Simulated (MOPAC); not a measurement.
**PM7 run of CH5BGaN (SMILES [GaH2][N]1BC1)**

Aim: the adiabatic ionisation energy of CH5BGaN at PM7, from 2 runs. 

The results are computed with MOPAC 23.2.5.

11 further runs of the same task are left out: 11 set aside as unsound or not needed.

## (1) The system as given

CH5BGaN: 9 atoms, total charge 0, spin state singlet. SMILES: `[GaH2][N]1BC1`. All atoms were displaced at random from a relaxed shape. The run starts from this shape.

Bond lengths: Ga1–N2 1.845 Å, N2–B3 1.366 Å, N2–C4 1.485 Å, B3–C4 1.535 Å, Ga1–H5 1.552 Å, Ga1–H6 1.543 Å, B3–H7 1.185 Å, C4–H8 1.083 Å, C4–H9 1.106 Å. Some angles: Ga1–N2–B3 154.3°, Ga1–N2–C4 140.7°, B3–N2–C4 65.0°, N2–B3–C4 61.2°, N2–C4–B3 53.8°, N2–Ga1–H5 115.6°, N2–Ga1–H6 116.5°, N2–B3–H7 143.2°, C4–B3–H7 155.6°, N2–C4–H8 116.3°.

## (2) A geometry optimisation at PM7

ch5bgan.mop

```
PM7 EF GNORM=0.02 DISP GRADIENTS CYCLES=300 MULLIK AUX(PRECISION=6) THREADS=1
CH5BGaN charge 0
[GaH2][N]1BC1
Ga    -0.664361     1.478532    -0.871324
N      0.145788    -0.005525    -0.133720
B      1.121830    -0.957266    -0.043016
C     -0.021864    -0.971978     0.981206
H      0.043055     2.078963    -2.115712
H     -1.970240     1.954797    -0.200452
H      2.116232    -1.347895    -0.555254
H     -0.865424    -1.647772     0.908445
H      0.097332    -0.565359     2.003177
```

On the command line:

```sh
$ mopac ch5bgan.mop
```

ch5bgan.out:

```text
MOPAC v23.2.5
PM7 CALCULATION RESULTS

 *  PM7        - The PM7 Hamiltonian to be used
 *  EF         - USE EF ROUTINE FOR MINIMUM SEARCH
 *  THREADS=1  - MULTI-THREADING NOT USED
 *  CYCLES=    - DO A MAXIMUM OF 300 STEPS
 *  GNORM      - EXIT WHEN GRADIENT NORM DROPS BELOW 0.020
 *  AUX        - OUTPUT AUXILIARY INFORMATION
 *  GRADIENTS  - ALL GRADIENTS TO BE PRINTED
 *  DISP       - PRINT DISPERSION AND HYDROGEN BOND ENERGIES
 *  MULLIK     - THE MULLIKEN ANALYSIS TO BE PERFORMED
PM7 EF GNORM=0.02 DISP GRADIENTS CYCLES=300 MULLIK AUX(PRECISION=6) THREADS=1
 CH5BGaN charge 0
 [GaH2][N]1BC1
   ATOM   CHEMICAL          X               Y               Z
  NUMBER   SYMBOL      (ANGSTROMS)     (ANGSTROMS)     (ANGSTROMS)

     1      Ga         -0.66436100  *   1.47853200  *  -0.87132400  *
     2       N          0.14578800  *  -0.00552500  *  -0.13372000  *
     3       B          1.12183000  *  -0.95726600  *  -0.04301600  *
     4       C         -0.02186400  *  -0.97197800  *   0.98120600  *
     5       H          0.04305500  *   2.07896300  *  -2.11571200  *
     6       H         -1.97024000  *   1.95479700  *  -0.20045200  *
     7       H          2.11623200  *  -1.34789500  *  -0.55525400  *
     8       H         -0.86542400  *  -1.64777200  *   0.90844500  *
     9       H          0.09733200  *  -0.56535900  *   2.00317700  *

          CARTESIAN COORDINATES

    NO.       ATOM           X           Y           Z

     1        Ga         -0.6644      1.4785     -0.8713
     2         N          0.1458     -0.0055     -0.1337
     3         B          1.1218     -0.9573     -0.0430
     4         C         -0.0219     -0.9720      0.9812
     5         H          0.0431      2.0790     -2.1157
     6         H         -1.9702      1.9548     -0.2005
     7         H          2.1162     -1.3479     -0.5553
     8         H         -0.8654     -1.6478      0.9084
     9         H          0.0973     -0.5654      2.0032

           Empirical Formula: C H5 N Ga B  =     9 atoms

      MOLECULAR POINT GROUP   :   Cs

      RHF CALCULATION, NO. OF DOUBLY OCCUPIED LEVELS = 10

          Geometry optimization using EF

          DIAGONAL MATRIX USED AS START HESSIAN

 CYCLE:     1 TIME:   0.004 TIME LEFT:  2.00D  GRAD.:    85.818 HEAT:  18.26863
 CYCLE:     2 TIME:   0.000 TIME LEFT:  2.00D  GRAD.:    48.746 HEAT:  15.88404
 CYCLE:     3 TIME:   0.004 TIME LEFT:  2.00D  GRAD.:    39.702 HEAT:  15.14812
 CYCLE:     4 TIME:   0.000 TIME LEFT:  2.00D  GRAD.:    20.202 HEAT:  14.74186
 CYCLE:     5 TIME:   0.000 TIME LEFT:  2.00D  GRAD.:    14.347 HEAT:  14.49774
 CYCLE:     6 TIME:   0.004 TIME LEFT:  2.00D  GRAD.:    16.418 HEAT:  14.24004
 CYCLE:     7 TIME:   0.000 TIME LEFT:  2.00D  GRAD.:    18.790 HEAT:  14.05475
 CYCLE:     8 TIME:   0.000 TIME LEFT:  2.00D  GRAD.:     6.111 HEAT:  13.86560
 CYCLE:     9 TIME:   0.000 TIME LEFT:  2.00D  GRAD.:     5.525 HEAT:  13.82119
 CYCLE:    10 TIME:   0.000 TIME LEFT:  2.00D  GRAD.:     5.175 HEAT:  13.79786
 CYCLE:    11 TIME:   0.000 TIME LEFT:  2.00D  GRAD.:     2.796 HEAT:  13.77754
 CYCLE:    12 TIME:   0.004 TIME LEFT:  2.00D  GRAD.:     2.649 HEAT:  13.76157
 CYCLE:    13 TIME:   0.000 TIME LEFT:  2.00D  GRAD.:     2.125 HEAT:  13.74854
 CYCLE:    14 TIME:   0.000 TIME LEFT:  2.00D  GRAD.:     1.675 HEAT:  13.74084
 CYCLE:    15 TIME:   0.000 TIME LEFT:  2.00D  GRAD.:     1.669 HEAT:  13.73416
 CYCLE:    16 TIME:   0.000 TIME LEFT:  2.00D  GRAD.:     1.763 HEAT:  13.72961
 CYCLE:    17 TIME:   0.004 TIME LEFT:  2.00D  GRAD.:     1.791 HEAT:  13.72506
 CYCLE:    18 TIME:   0.000 TIME LEFT:  2.00D  GRAD.:     1.744 HEAT:  13.71918
 CYCLE:    19 TIME:   0.000 TIME LEFT:  2.00D  GRAD.:     1.625 HEAT:  13.71275
 CYCLE:    20 TIME:   0.000 TIME LEFT:  2.00D  GRAD.:     1.161 HEAT:  13.70864
 CYCLE:    21 TIME:   0.000 TIME LEFT:  2.00D  GRAD.:     0.518 HEAT:  13.70732
 CYCLE:    22 TIME:   0.000 TIME LEFT:  2.00D  GRAD.:     0.278 HEAT:  13.70703
 CYCLE:    23 TIME:   0.004 TIME LEFT:  2.00D  GRAD.:     0.148 HEAT:  13.70692
 CYCLE:    24 TIME:   0.000 TIME LEFT:  2.00D  GRAD.:     0.130 HEAT:  13.70688
 CYCLE:    25 TIME:   0.000 TIME LEFT:  2.00D  GRAD.:     0.142 HEAT:  13.70680
 CYCLE:    26 TIME:   0.000 TIME LEFT:  2.00D  GRAD.:     0.140 HEAT:  13.70678
 CYCLE:    27 TIME:   0.000 TIME LEFT:  2.00D  GRAD.:     0.117 HEAT:  13.70674
 CYCLE:    28 TIME:   0.004 TIME LEFT:  2.00D  GRAD.:     0.100 HEAT:  13.70673
 CYCLE:    29 TIME:   0.000 TIME LEFT:  2.00D  GRAD.:     0.097 HEAT:  13.70672
 CYCLE:    30 TIME:   0.000 TIME LEFT:  2.00D  GRAD.:     0.089 HEAT:  13.70672
 CYCLE:    31 TIME:   0.000 TIME LEFT:  2.00D  GRAD.:     0.040 HEAT:  13.70674
 CYCLE:    32 TIME:   0.004 TIME LEFT:  2.00D  GRAD.:     0.032 HEAT:  13.70673
 CYCLE:    33 TIME:   0.000 TIME LEFT:  2.00D  GRAD.:     0.026 HEAT:  13.70672
 CYCLE:    34 TIME:   0.000 TIME LEFT:  2.00D  GRAD.:     0.023 HEAT:  13.70673
 CYCLE:    35 TIME:   0.004 TIME LEFT:  2.00D  GRAD.:     0.023 HEAT:  13.70673
 CYCLE:    36 TIME:   0.000 TIME LEFT:  2.00D  GRAD.:     0.937 HEAT:  13.70890
 CYCLE:    37 TIME:   0.004 TIME LEFT:  2.00D  GRAD.:     0.049 HEAT:  13.70671
 CYCLE:    38 TIME:   0.000 TIME LEFT:  2.00D  GRAD.:     0.057 HEAT:  13.70672
 CYCLE:    39 TIME:   0.000 TIME LEFT:  2.00D  GRAD.:     0.049 HEAT:  13.70672
 CYCLE:    40 TIME:   0.004 TIME LEFT:  2.00D  GRAD.:     0.107 HEAT:  13.70671
 CYCLE:    41 TIME:   0.000 TIME LEFT:  2.00D  GRAD.:     0.057 HEAT:  13.70671
 CYCLE:    42 TIME:   0.000 TIME LEFT:  2.00D  GRAD.:     0.044 HEAT:  13.70670
 CYCLE:    43 TIME:   0.004 TIME LEFT:  2.00D  GRAD.:     0.052 HEAT:  13.70669
 CYCLE:    44 TIME:   0.000 TIME LEFT:  2.00D  GRAD.:     0.049 HEAT:  13.70668
 CYCLE:    45 TIME:   0.000 TIME LEFT:  2.00D  GRAD.:     0.044 HEAT:  13.70668
 CYCLE:    46 TIME:   0.008 TIME LEFT:  2.00D  GRAD.:     0.710 HEAT:  13.71000
 CYCLE:    47 TIME:   0.004 TIME LEFT:  2.00D  GRAD.:     0.049 HEAT:  13.70665
 CYCLE:    48 TIME:   0.000 TIME LEFT:  2.00D  GRAD.:     0.047 HEAT:  13.70666
 CYCLE:    49 TIME:   0.000 TIME LEFT:  2.00D  GRAD.:     0.036 HEAT:  13.70666
 CYCLE:    50 TIME:   0.004 TIME LEFT:  2.00D  GRAD.:     0.904 HEAT:  13.70875
 CYCLE:    51 TIME:   0.000 TIME LEFT:  2.00D  GRAD.:     0.027 HEAT:  13.70664
 CYCLE:    52 TIME:   0.004 TIME LEFT:  2.00D  GRAD.:     0.032 HEAT:  13.70664
 CYCLE:    53 TIME:   0.000 TIME LEFT:  2.00D  GRAD.:     0.028 HEAT:  13.70664
 CYCLE:    54 TIME:   0.000 TIME LEFT:  2.00D  GRAD.:     0.300 HEAT:  13.70732
 CYCLE:    55 TIME:   0.004 TIME LEFT:  2.00D  GRAD.:     0.021 HEAT:  13.70663
 CYCLE:    56 TIME:   0.000 TIME LEFT:  2.00D  GRAD.:     0.021 HEAT:  13.70663
 CYCLE:    57 TIME:   0.004 TIME LEFT:  2.00D  GRAD.:     0.020 HEAT:  13.70663
 CYCLE:    58 TIME:   0.000 TIME LEFT:  2.00D  GRAD.:     0.020 HEAT:  13.70663
 CYCLE:    59 TIME:   0.000 TIME LEFT:  2.00D  GRAD.:     0.032 HEAT:  13.70663
 CYCLE:    60 TIME:   0.004 TIME LEFT:  2.00D  GRAD.:     0.021 HEAT:  13.70663
 CYCLE:    61 TIME:   0.000 TIME LEFT:  2.00D  GRAD.:     0.020 HEAT:  13.70663
 CYCLE:    62 TIME:   0.000 TIME LEFT:  2.00D  GRAD.:     0.020 HEAT:  13.70663

     GRADIENT =  0.01962 IS LESS THAN CUTOFF =  0.02000

 -------------------------------------------------------------------------------
 PM7 EF GNORM=0.02 DISP GRADIENTS CYCLES=300 MULLIK AUX(PRECISION=6) THREADS=1
 CH5BGaN charge 0
 [GaH2][N]1BC1

     GEOMETRY OPTIMISED USING EIGENVECTOR FOLLOWING (EF).
     SCF FIELD WAS ACHIEVED

                              PM7 CALCULATION

          FINAL HEAT OF FORMATION =         13.70663 KCAL/MOL =      57.34854 KJ/MOL

          TOTAL ENERGY            =     -11358.75702 KCAL/MOL = ELECTRONIC ENERGY + CORE-CORE REPULSION
          ENERGY OF ATOMS         =      11372.71483 KCAL/MOL
                              SUM =         13.95781 KCAL/MOL
          DISPERSION ENERGY       =         -0.25118 KCAL/MOL
                              SUM =         13.70663 KCAL/MOL = FINAL HEAT OF FORMATION

          TOTAL ENERGY            =       -492.56232 EV
          ELECTRONIC ENERGY       =      -1485.73472 EV
          CORE-CORE REPULSION     =        993.17239 EV
          COSMO AREA              =        117.83 SQUARE ANGSTROMS
          COSMO VOLUME            =        102.21 CUBIC ANGSTROMS

          GRADIENT NORM           =          0.01962          =       0.00654 PER ATOM
          IONIZATION POTENTIAL    =          9.484517 EV
          HOMO LUMO ENERGIES (EV) =         -9.485 -0.096
          NO. OF FILLED LEVELS    =         10
          MOLECULAR WEIGHT        =        111.6022         POINT GROUP:  Cs

          MOLECULAR DIMENSIONS (Angstroms)

            Atom       Atom       Distance
            H     7    H     6     5.25082
            H     5    H     9     4.61021
            H     8    H     5     1.76249

          SCF CALCULATIONS        =         68

          WALL-CLOCK TIME         =      0.082 SECONDS
          COMPUTATION TIME        =      0.079 SECONDS

       FINAL  POINT  AND  DERIVATIVES

   PARAMETER     ATOM    TYPE            VALUE        GRADIENT
      1          1 Ga    CARTESIAN X    -0.685985     -0.009930  KCAL/ANGSTROM
      2          1 Ga    CARTESIAN Y     1.486021     -0.009249  KCAL/ANGSTROM
      3          1 Ga    CARTESIAN Z    -0.865064     -0.004020  KCAL/ANGSTROM
      4          2  N    CARTESIAN X     0.201164     -0.001403  KCAL/ANGSTROM
      5          2  N    CARTESIAN Y    -0.018052     -0.000722  KCAL/ANGSTROM
      6          2  N    CARTESIAN Z    -0.159987     -0.000743  KCAL/ANGSTROM
      7          3  B    CARTESIAN X     1.164058      0.003726  KCAL/ANGSTROM
      8          3  B    CARTESIAN Y    -0.958235      0.003344  KCAL/ANGSTROM
      9          3  B    CARTESIAN Z    -0.085055     -0.001148  KCAL/ANGSTROM
     10          4  C    CARTESIAN X    -0.069360      0.007235  KCAL/ANGSTROM
     11          4  C    CARTESIAN Y    -0.908342      0.003791  KCAL/ANGSTROM
     12          4  C    CARTESIAN Z     0.965620      0.002824  KCAL/ANGSTROM
     13          5  H    CARTESIAN X     0.069013     -0.004333  KCAL/ANGSTROM
     14          5  H    CARTESIAN Y     2.019912     -0.002533  KCAL/ANGSTROM
     15          5  H    CARTESIAN Z    -2.074580     -0.001470  KCAL/ANGSTROM
     16          6  H    CARTESIAN X    -1.941887     -0.003450  KCAL/ANGSTROM
     17          6  H    CARTESIAN Y     1.816875      0.000570  KCAL/ANGSTROM
     18          6  H    CARTESIAN Z    -0.070795      0.001616  KCAL/ANGSTROM
     19          7  H    CARTESIAN X     2.139523      0.001583  KCAL/ANGSTROM
     20          7  H    CARTESIAN Y    -1.464464      0.000593  KCAL/ANGSTROM
     21          7  H    CARTESIAN Z    -0.452956      0.000189  KCAL/ANGSTROM
     22          8  H    CARTESIAN X    -0.903911      0.003415  KCAL/ANGSTROM
     23          8  H    CARTESIAN Y    -1.601009      0.001753  KCAL/ANGSTROM
     24          8  H    CARTESIAN Z     0.899217      0.002091  KCAL/ANGSTROM
     25          9  H    CARTESIAN X     0.057321      0.003155  KCAL/ANGSTROM
     26          9  H    CARTESIAN Y    -0.530678      0.002454  KCAL/ANGSTROM
     27          9  H    CARTESIAN Z     1.976642      0.000660  KCAL/ANGSTROM

   ATOM   CHEMICAL          X               Y               Z
  NUMBER   SYMBOL      (ANGSTROMS)     (ANGSTROMS)     (ANGSTROMS)

     1      Ga         -0.68598519  *   1.48602112  *  -0.86506374  *
     2       N          0.20116362  *  -0.01805189  *  -0.15998668  *
     3       B          1.16405773  *  -0.95823545  *  -0.08505493  *
     4       C         -0.06936010  *  -0.90834167  *   0.96562037  *
     5       H          0.06901250  *   2.01991235  *  -2.07458033  *
     6       H         -1.94188705  *   1.81687459  *  -0.07079500  *
     7       H          2.13952299  *  -1.46446417  *  -0.45295568  *
     8       H         -0.90391088  *  -1.60100937  *   0.89921684  *
     9       H          0.05732095  *  -0.53067799  *   1.97664206  *

                             CARTESIAN COORDINATES

   1   Ga       -0.685985185     1.486021123    -0.865063739
   2    N        0.201163620    -0.018051888    -0.159986683
   3    B        1.164057728    -0.958235449    -0.085054927
   4    C       -0.069360103    -0.908341667     0.965620374
   5    H        0.069012500     2.019912346    -2.074580334
   6    H       -1.941887050     1.816874591    -0.070795004
   7    H        2.139522988    -1.464464167    -0.452955681
   8    H       -0.903910884    -1.601009369     0.899216839
   9    H        0.057320954    -0.530677992     1.976642063

           Empirical Formula: C H5 N Ga B  =     9 atoms

      MOLECULAR POINT GROUP   :   Cs

                  EIGENVALUES
 -34.96618 -22.44788 -19.66178 -14.88129 -14.71962 -14.14943 -12.42005 -11.60959
  -9.89583  -9.48452  -0.09570   1.17571   1.63558   2.17117   3.24084   3.76160
   4.53095   5.46569   6.19129   6.62115   7.00994

              NET ATOMIC CHARGES AND DIPOLE CONTRIBUTIONS

  ATOM NO.   TYPE          CHARGE      No. of ELECS.   s-Pop       p-Pop
    1         Ga           0.363047        2.6370     1.18583     1.45112
    2          N          -0.487624        5.4876     1.61764     3.86999
    3          B           0.006762        2.9932     0.68204     2.31119
    4          C          -0.322178        4.3222     1.05957     3.26261
    5          H           0.054936        0.9451     0.94506
    6          H           0.050826        0.9492     0.94917
    7          H           0.049885        0.9501     0.95011
    8          H           0.142160        0.8578     0.85784
    9          H           0.142186        0.8578     0.85781
 DIPOLE           X         Y         Z       TOTAL
 POINT-CHG.    -2.043     3.178    -1.340     4.009
 HYBRID        -0.163    -0.360     0.506     0.642
 SUM           -2.206     2.818    -0.834     3.675

          ATOMIC ORBITAL ELECTRON POPULATIONS

     Atom    s        px        py        pz
    1 Ga   1.18583   0.57437   0.33129   0.54547
    2  N   1.61764   1.32366   1.27931   1.26702
    3  B   0.68204   0.80894   0.73479   0.76746
    4  C   1.05957   1.17398   1.11408   0.97456
    5  H   0.94506
    6  H   0.94917
    7  H   0.95011
    8  H   0.85784
    9  H   0.85781

           MULLIKEN POPULATION ANALYSIS

        MULLIKEN POPULATIONS AND CHARGES

      NO.  ATOM   POPULATION      CHARGE
        1   Ga     2.582341      0.417659
        2    N     5.757477     -0.757477
        3    B     2.814818      0.185182
        4    C     4.442798     -0.442798
        5    H     0.933881      0.066119
        6    H     0.939037      0.060963
        7    H     0.914286      0.085714
        8    H     0.807692      0.192308
        9    H     0.807670      0.192330

          Chemical-Potential Equalization

          Energy                    =                  NaN   kcal/mol
          Pot(1)                    =                  NaN   eV
          Dipole correction(1)      =                  NaN   au

 *                    *
 * JOB ENDED NORMALLY *
 *                    *

 TOTAL JOB TIME:             0.09 SECONDS

 == MOPAC DONE ==
```

Wall time 0.1 s (1 thread of Intel Xeon 6975P-C (Granite Rapids), shared host).

Step by step:

| step | energy from the first frame kept (eV) | largest force (eV/Å) |
| --- | --- | --- |
| 0 | 0.0000 | 2.3981 |
| 3 | -0.1529 | 0.4598 |
| 6 | -0.1827 | 0.5891 |
| 9 | -0.1939 | 0.1268 |
| 12 | -0.1960 | 0.0493 |
| 15 | -0.1968 | 0.0433 |
| 18 | -0.1976 | 0.0353 |
| 21 | -0.1978 | 0.0064 |
| 24 | -0.1978 | 0.0041 |
| 27 | -0.1978 | 0.0035 |
| 30 | -0.1978 | 0.0010 |
| 33 | -0.1978 | 0.0007 |
| 36 | -0.1978 | 0.0011 |
| 39 | -0.1978 | 0.0028 |
| 42 | -0.1978 | 0.0011 |
| 45 | -0.1977 | 0.0182 |
| 48 | -0.1978 | 0.0011 |
| 51 | -0.1978 | 0.0008 |
| 54 | -0.1978 | 0.0006 |
| 57 | -0.1978 | 0.0006 |
| 60 | -0.1978 | 0.0006 |
| 61 | -0.1978 | 0.0006 |

After the run. Bond lengths: Ga1–N2 1.883 Å, N2–B3 1.348 Å, N2–C4 1.460 Å, B3–C4 1.621 Å, Ga1–H5 1.522 Å, Ga1–H6 1.522 Å, B3–H7 1.159 Å, C4–H8 1.087 Å, C4–H9 1.087 Å. Some angles: Ga1–N2–B3 156.1°, Ga1–N2–C4 133.5°, B3–N2–C4 70.4°, N2–B3–C4 58.1°, N2–C4–B3 51.6°, N2–Ga1–H5 110.1°, N2–Ga1–H6 111.5°, N2–B3–H7 152.7°, C4–B3–H7 149.3°, N2–C4–H8 118.9°.

[end of part 1 of 2]
